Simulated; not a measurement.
# Ta2Rh: the cost of one run

Computed with an electronic-structure code (DFT PBE, scalar-relativistic, plane waves, PAW, unless a step's input says otherwise).

1 further run of the same task is left out (it didn't finish).

## (1) Starting point

Symmetry: P4_2/nnm, No. 134, tetragonal system. The conventional cell has a = 4.375 Å, b = 4.375 Å, c = 4.933 Å, α = 90.00°, β = 90.00°, γ = 90.00°. Ta (site symmetry 2/m) has 2 Rh at 1.98 Å as nearest neighbours. Rh (site symmetry -42m) is surrounded by 4 Ta at 1.98 Å.

Structure file:

```cif
data_structure
_symmetry_space_group_name_H-M 'P4_2/nnm:1'
_symmetry_Int_Tables_number 134
_cell_length_a 4.3746
_cell_length_b 4.3746
_cell_length_c 4.9330
_cell_angle_alpha 90.000
_cell_angle_beta 90.000
_cell_angle_gamma 90.000
_cell_volume 94.40
loop_
_atom_site_label
_atom_site_type_symbol
_atom_site_symmetry_multiplicity
_atom_site_Wyckoff_symbol
_atom_site_fract_x
_atom_site_fract_y
_atom_site_fract_z
_atom_site_occupancy
Ta1 Ta 4 f 0.75000 0.25000 0.25000 1
Rh1 Rh 2 b 0.50000 0.50000 0.00000 1
```

## (2) Coarse relaxation

File input.yaml:

```yaml
crystal:
  lattice:
    - [4.3745674561, 0.0, 0.0]
    - [0.0, 4.3745674561, 0.0]
    - [0.0, 0.0, 4.9329962702]
  atoms:
    - { symbol: Ta, position: [0.75, 0.25, 0.25] }
    - { symbol: Ta, position: [0.25, 0.75, 0.25] }
    - { symbol: Ta, position: [0.25, 0.25, 0.75] }
    - { symbol: Ta, position: [0.75, 0.75, 0.75] }
    - { symbol: Rh, position: [0.5, 0.5, 0.0] }
    - { symbol: Rh, position: [0.0, 0.0, 0.5] }
basis:
  ecutwfc: 420
kpoints:
  mp_grid: { grid: [4, 4, 4] }
hamiltonian:
  xc: pbe
scf:
  occupations: { method: gaussian, width: 0.1 }
  lower_state_search: "off"
output:
  forces: true
  stress: true
  eigenvalues: true
relax:
  adjacent_minimum: "off"
  f_tol: 0.04
  max_steps: 70
  cell: { stress_tol: 0.4 }
```

The run is started by

```sh
$ dft run input.yaml --threads 1 --pin off --max-ram 2560MiB --backend cpu --events-out ev --progress --plain --runs-dir out
```

**Question.** How long does this run take on 1 thread of Arm Neoverse V1, shared host, and how much memory does it need?

About 2.5 min, with a peak of 0.44 GiB.
